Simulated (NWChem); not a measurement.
C$_{3}$H$_{6}$O$_{3}$; SMILES O1COCOC1

```xyz
12

C      0.2934    -1.2865     0.1734
O     -0.9760    -0.9053    -0.2587
C     -1.2609     0.3892     0.1734
O     -0.2960     1.2979    -0.2587
C      0.9675     0.8973     0.1734
O      1.2720    -0.3926    -0.2587
H      0.5184    -2.2702    -0.2581
H      0.3076    -1.3479     1.2872
H     -1.3211     0.4075     1.2872
H     -2.2253     0.6861    -0.2581
H      1.0135     0.9404     1.2872
H      1.7068     1.5841    -0.2581
```
Atoms are numbered in this order, from 1.

Results from NWChem. Pople sets run with spherical d functions. The geometry was optimised at PBE0/def2-SVP. Total energies compare along this basis series because the functional is fixed.

```json
[
 {"level": "B3LYP/STO-3G", "basis functions": "36", "energy (Ha)": "-339.0046", "highest occupied level (eV)": "-4.39", "orbital gap (eV)": "12.30", "dipole (D)": "1.66"},
 {"level": "B3LYP/3-21G", "basis functions": "66", "energy (Ha)": "-341.6584", "highest occupied level (eV)": "-7.27", "orbital gap (eV)": "10.34", "dipole (D)": "2.03"},
 {"level": "B3LYP/6-31G*", "basis functions": "96", "energy (Ha)": "-343.5587", "highest occupied level (eV)": "-7.57", "orbital gap (eV)": "10.12", "dipole (D)": "1.76"},
 {"level": "B3LYP/6-31+G*", "basis functions": "120", "energy (Ha)": "-343.5761", "highest occupied level (eV)": "-7.95", "orbital gap (eV)": "8.14", "dipole (D)": "2.04"},
 {"level": "B3LYP/def2-SVP", "basis functions": "114", "energy (Ha)": "-343.3097", "highest occupied level (eV)": "-7.71", "orbital gap (eV)": "9.34", "dipole (D)": "1.84"},
 {"level": "B3LYP/def2-SVPD", "basis functions": "177", "energy (Ha)": "-343.3400", "highest occupied level (eV)": "-7.98", "orbital gap (eV)": "8.43", "dipole (D)": "1.98"},
 {"level": "B3LYP/def2-TZVP", "basis functions": "222", "energy (Ha)": "-343.7118", "highest occupied level (eV)": "-7.88", "orbital gap (eV)": "9.04", "dipole (D)": "1.83"},
 {"level": "B3LYP/6-311++G**", "basis functions": "174", "energy (Ha)": "-343.6715", "highest occupied level (eV)": "-7.97", "orbital gap (eV)": "7.74", "dipole (D)": "2.05"},
 {"level": "B3LYP/aug-cc-pVTZ", "basis functions": "414", "energy (Ha)": "-343.7058", "highest occupied level (eV)": "-7.93", "orbital gap (eV)": "7.63", "dipole (D)": "1.88"}
]
```
